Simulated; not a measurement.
# CsCaBr3: the cost of one run

Computed with an electronic-structure code (DFT PBE, scalar-relativistic, plane waves, PAW, unless a step's input says otherwise).

### Step 1. The structure to begin with

The structure is orthorhombic, space group Cmcm (No. 63). The conventional cell has a = 4.507 Å, b = 14.665 Å, c = 10.715 Å, α = 90.00°, β = 90.00°, γ = 90.00°. Cs (site symmetry m2m) has 8 Br at 3.27 to 3.71 Å as nearest neighbours. Ca (site symmetry 2/m) is surrounded by 6 Br at 2.95 to 2.99 Å. Br (site symmetry m2m) is surrounded by 2 Ca at 2.95 Å and 2 Cs at 3.27 Å. Around Br (site symmetry m) lie 2 Ca at 2.99 Å and 3 Cs at 3.58 to 3.71 Å.

Structure file:

```xyz
10
Lattice="2.2537 -7.3325 0.0000 2.2537 7.3325 0.0000 0.0000 0.0000 10.7147" Properties=species:S:1:pos:R:3 pbc="T T T"
Cs    2.2537    3.6032    8.0360
Cs    2.2537   -3.6032    2.6787
Ca    0.0000    0.0000    5.3573
Ca    0.0000    0.0000    0.0000
Br    2.2537   -6.0977    8.0360
Br    2.2537    6.0977    2.6787
Br    2.2537    1.8742    4.7541
Br    2.2537   -1.8742   10.1114
Br    2.2537   -1.8742    5.9606
Br    2.2537    1.8742    0.6032
```

(A quick probe on a coarse mesh, which set the mesh and smearing, is not shown.)

### Step 3. Coarse relaxation

File input.yaml:

```yaml
crystal:
  lattice:
    - [2.2537190727, -7.3325201888, 0.0]
    - [2.2537190727, 7.3325201888, 0.0]
    - [0.0, 0.0, 10.7146717913]
  atoms:
    - { symbol: Cs, position: [0.2543, 0.7457, 0.75] }
    - { symbol: Cs, position: [0.7457, 0.2543, 0.25] }
    - { symbol: Ca, position: [0.0, 0.0, 0.5] }
    - { symbol: Ca, position: [0.0, 0.0, 0.0] }
    - { symbol: Br, position: [0.9158, 0.0842, 0.75] }
    - { symbol: Br, position: [0.0842, 0.9158, 0.25] }
    - { symbol: Br, position: [0.3722, 0.6278, 0.4437] }
    - { symbol: Br, position: [0.6278, 0.3722, 0.9437] }
    - { symbol: Br, position: [0.6278, 0.3722, 0.5563] }
    - { symbol: Br, position: [0.3722, 0.6278, 0.0563] }
basis:
  ecutwfc: 420
kpoints:
  mp_grid: { grid: [4, 4, 2] }
hamiltonian:
  xc: pbe
scf:
  occupations: { method: gaussian, width: 0.1 }
  lower_state_search: "off"
output:
  forces: true
  stress: true
  eigenvalues: true
relax:
  adjacent_minimum: "off"
  f_tol: 0.04
  max_steps: 70
  cell: { stress_tol: 0.4 }
```

On the command line:

```sh
> dft run input.yaml --threads 1 --pin off --max-ram 2560MiB --backend cpu --events-out ev --progress --plain --runs-dir out
```

What time and memory should one allow on 1 thread of Arm Neoverse N1, shared host?

About 3.5 min, with a peak of 0.69 GiB.
